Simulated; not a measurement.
Born–Oppenheimer molecular dynamics of a periodic cell of 27 atoms, Fe2P2H11N2O10 (host FePH6NO5, host structure P1, one H atom removed), cell charge -1. It goes on from the last frame of an earlier run, with new velocities.

Theory: DFT PBE, scalar-relativistic, plane waves, PAW. Settings: accuracy low, cutoff 420 eV, k mesh 2x2x1, fermi-dirac smearing 0.05 eV, spin collinear.

```yaml
ensemble: NVE (velocity Verlet)
time_step: 0.75 fs
steps_asked: 60
starting_velocities_drawn_for: 1950 K
seed: 30746
```

Frames 1.5 fs apart, positions in Å.

Velocities at 15.0 fs (Å/ps):

```
Fe 6.64 -3.61 -3.42
Fe -8.64 2.86 10.35
H 2.35 -45.27 -21.36
H -17.00 -31.40 19.27
H -31.19 33.49 12.03
H 57.97 14.34 -18.78
H -56.87 -24.85 30.63
H 34.45 -32.66 -3.79
H 15.53 50.50 38.09
H -10.93 -17.39 -8.44
H -10.18 -34.61 0.64
H -34.05 33.38 -5.48
H -72.72 14.16 17.34
P -6.15 2.40 0.77
P 2.34 0.88 7.22
N -11.64 -11.70 1.41
N 3.31 -9.26 -9.57
O 5.25 -0.33 -5.39
O -4.34 11.97 -9.47
O 3.46 -0.32 -9.95
O 18.58 -7.83 -9.86
O -4.62 3.45 -13.20
O -5.14 6.18 11.59
O -3.46 -7.25 -8.72
O -2.90 1.28 -7.50
O 10.86 -1.85 3.99
O 11.71 11.87 12.22
```

```xyz
27
Lattice="4.8591 0.0000 0.0000 0.1097 5.7041 0.0000 0.0274 0.0079 9.0360" Properties=species:S:1:pos:R:3 time_fs=15.0 energy_less_start_eV=1.971 T=1380
Fe 0.029 0.222 0.333
Fe 2.537 2.710 8.720
H 3.253 3.369 4.243
H 1.160 -0.087 5.277
H 4.492 0.067 4.715
H 2.023 2.937 5.426
H 3.139 1.846 4.886
H 0.730 1.087 4.280
H 1.080 5.122 3.735
H 0.251 1.968 7.376
H 0.100 3.566 7.300
H 2.969 0.859 1.686
H 3.223 4.863 1.767
P 0.350 2.937 1.689
P 3.189 5.570 7.272
N 3.016 2.883 5.073
N 0.643 5.793 4.460
O 3.674 2.852 1.320
O 1.497 0.075 7.478
O 0.880 2.511 3.073
O 3.050 0.092 5.660
O 0.821 2.727 7.037
O 3.257 -0.063 2.172
O 0.893 1.942 0.712
O 0.875 4.500 1.398
O 3.777 1.025 8.090
O 3.886 4.157 7.854
27
Lattice="4.8591 0.0000 0.0000 0.1097 5.7041 0.0000 0.0274 0.0079 9.0360" Properties=species:S:1:pos:R:3 time_fs=16.5 energy_less_start_eV=1.491 T=1512
Fe 0.039 0.216 0.328
Fe 2.524 2.715 8.735
H 3.252 3.308 4.203
H 1.131 -0.133 5.308
H 4.400 0.105 4.744
H 2.111 2.964 5.393
H 3.054 1.824 4.936
H 0.784 1.042 4.263
H 1.090 5.206 3.792
H 0.246 1.951 7.354
H 0.100 3.498 7.293
H 2.923 0.874 1.694
H 3.097 4.844 1.765
P 0.340 2.942 1.691
P 3.192 5.571 7.281
N 2.999 2.864 5.076
N 0.652 5.779 4.445
O 3.682 2.852 1.313
O 1.492 0.092 7.465
O 0.884 2.511 3.057
O 3.079 0.080 5.647
O 0.814 2.733 7.018
O 3.249 -0.049 2.191
O 0.890 1.931 0.697
O 0.870 4.500 1.387
O 3.793 1.023 8.095
O 3.902 4.176 7.872
27
Lattice="4.8591 0.0000 0.0000 0.1097 5.7041 0.0000 0.0274 0.0079 9.0360" Properties=species:S:1:pos:R:3 time_fs=18.0 energy_less_start_eV=1.521 T=1511
Fe 0.050 0.209 0.323
Fe 2.511 2.719 8.750
H 3.240 3.250 4.162
H 1.091 -0.173 5.331
H 4.284 0.119 4.775
H 2.127 3.015 5.375
H 2.972 1.826 4.988
H 0.844 1.015 4.228
H 1.102 5.257 3.801
H 0.266 1.956 7.312
H 0.127 3.409 7.270
H 2.888 0.821 1.736
H 2.951 4.808 1.745
P 0.331 2.948 1.695
P 3.191 5.572 7.288
N 2.988 2.841 5.078
N 0.664 5.767 4.436
O 3.689 2.853 1.307
O 1.490 0.108 7.454
O 0.886 2.513 3.040
O 3.109 0.066 5.640
O 0.805 2.739 7.001
O 3.242 -0.028 2.208
O 0.890 1.918 0.679
O 0.865 4.496 1.375
O 3.807 1.021 8.100
O 3.914 4.200 7.889
27
Lattice="4.8591 0.0000 0.0000 0.1097 5.7041 0.0000 0.0274 0.0079 9.0360" Properties=species:S:1:pos:R:3 time_fs=19.5 energy_less_start_eV=1.404 T=1539
Fe 0.061 0.202 0.318
Fe 2.498 2.724 8.765
H 3.215 3.188 4.136
H 1.039 -0.204 5.337
H 4.190 0.112 4.805
H 2.049 3.098 5.380
H 2.899 1.827 5.038
H 0.903 1.005 4.186
H 1.143 5.238 3.727
H 0.304 1.964 7.257
H 0.154 3.338 7.241
H 2.857 0.732 1.801
H 2.818 4.821 1.747
P 0.322 2.956 1.700
P 3.189 5.572 7.292
N 2.984 2.817 5.077
N 0.673 5.759 4.434
O 3.696 2.854 1.303
O 1.492 0.121 7.445
O 0.887 2.516 3.023
O 3.142 0.052 5.636
O 0.797 2.742 6.985
O 3.234 -0.008 2.223
O 0.894 1.905 0.660
O 0.859 4.489 1.364
O 3.820 1.019 8.103
O 3.923 4.228 7.906
27
Lattice="4.8591 0.0000 0.0000 0.1097 5.7041 0.0000 0.0274 0.0079 9.0360" Properties=species:S:1:pos:R:3 time_fs=21.0 energy_less_start_eV=1.719 T=1454
Fe 0.073 0.194 0.314
Fe 2.485 2.728 8.779
H 3.179 3.118 4.126
H 0.981 -0.226 5.329
H 4.120 0.088 4.841
H 1.971 3.188 5.380
H 2.830 1.806 5.083
H 0.952 0.998 4.149
H 1.179 5.191 3.629
H 0.344 1.947 7.197
H 0.133 3.338 7.225
H 2.798 0.685 1.850
H 2.717 4.897 1.786
P 0.314 2.964 1.705
P 3.185 5.572 7.294
N 2.981 2.795 5.076
N 0.681 5.753 4.436
O 3.701 2.857 1.300
O 1.497 0.133 7.438
O 0.886 2.520 3.005
O 3.176 0.036 5.637
O 0.794 2.744 6.968
O 3.224 0.006 2.236
O 0.899 1.894 0.640
O 0.854 4.478 1.353
O 3.831 1.019 8.104
O 3.928 4.259 7.922
27
Lattice="4.8591 0.0000 0.0000 0.1097 5.7041 0.0000 0.0274 0.0079 9.0360" Properties=species:S:1:pos:R:3 time_fs=22.5 energy_less_start_eV=1.486 T=1517
Fe 0.085 0.186 0.309
Fe 2.472 2.732 8.793
H 3.139 3.044 4.120
H 0.935 -0.247 5.320
H 4.069 0.050 4.891
H 1.952 3.256 5.357
H 2.763 1.768 5.122
H 0.984 0.980 4.129
H 1.180 5.154 3.572
H 0.378 1.892 7.139
H 0.070 3.392 7.219
H 2.691 0.728 1.866
H 2.657 5.020 1.861
P 0.306 2.973 1.709
P 3.179 5.572 7.293
N 2.974 2.776 5.076
N 0.691 5.748 4.435
O 3.705 2.860 1.300
O 1.506 0.142 7.431
O 0.883 2.525 2.989
O 3.211 0.020 5.642
O 0.796 2.744 6.950
O 3.215 0.012 2.249
O 0.907 1.884 0.619
O 0.849 4.464 1.342
O 3.840 1.019 8.104
O 3.929 4.293 7.938
27
Lattice="4.8591 0.0000 0.0000 0.1097 5.7041 0.0000 0.0274 0.0079 9.0360" Properties=species:S:1:pos:R:3 time_fs=24.0 energy_less_start_eV=1.598 T=1487
Fe 0.097 0.177 0.305
Fe 2.459 2.737 8.807
H 3.100 2.968 4.103
H 0.913 -0.271 5.325
H 4.038 0.005 4.955
H 2.004 3.287 5.314
H 2.700 1.739 5.156
H 0.998 0.948 4.128
H 1.142 5.140 3.578
H 0.411 1.829 7.078
H 0.015 3.445 7.208
H 2.585 0.804 1.887
H 2.627 5.150 1.958
P 0.299 2.982 1.712
P 3.173 5.572 7.292
N 2.963 2.759 5.079
N 0.701 5.742 4.427
O 3.708 2.864 1.300
O 1.518 0.150 7.426
O 0.881 2.530 2.973
O 3.247 0.004 5.650
O 0.798 2.745 6.933
O 3.203 0.016 2.260
O 0.917 1.876 0.599
O 0.844 4.447 1.332
O 3.845 1.020 8.101
O 3.926 4.328 7.952
27
Lattice="4.8591 0.0000 0.0000 0.1097 5.7041 0.0000 0.0274 0.0079 9.0360" Properties=species:S:1:pos:R:3 time_fs=25.5 energy_less_start_eV=1.687 T=1460
Fe 0.109 0.168 0.301
Fe 2.447 2.741 8.820
H 3.064 2.890 4.074
H 0.914 -0.299 5.337
H 4.033 -0.043 5.021
H 2.108 3.285 5.258
H 2.644 1.739 5.184
H 1.000 0.916 4.145
H 1.071 5.145 3.642
H 0.452 1.794 7.014
H -0.006 3.461 7.186
H 2.527 0.863 1.938
H 2.575 5.224 2.049
P 0.293 2.990 1.713
P 3.167 5.573 7.288
N 2.947 2.744 5.084
N 0.712 5.735 4.413
O 3.709 2.868 1.302
O 1.534 0.155 7.421
O 0.878 2.534 2.961
O 3.280 -0.014 5.663
O 0.799 2.747 6.917
O 3.190 0.024 2.270
O 0.928 1.871 0.581
O 0.841 4.428 1.322
O 3.848 1.022 8.096
O 3.920 4.364 7.965
```

Of the whole run (45 fs, mean temperature of the second half 1460 K): The conserved energy stayed within 2.6 meV per atom of its start (net change 1 meV per atom), so there is no drift, though single steps change it by up to 43 meV in the whole system, a sign of fast motions only just resolved. A run of 0.045 ps of so small a system gives no equilibrium averages. No Hubbard correction was used and the magnetic state wasn't searched. Limits of this set-up: coarse k mesh, low accuracy level, charged cell in a uniform background, uncorrected.

Time of the run: 18 min on 1 thread of Arm Neoverse V1, with other jobs on the host, peak memory 0.71 GiB.
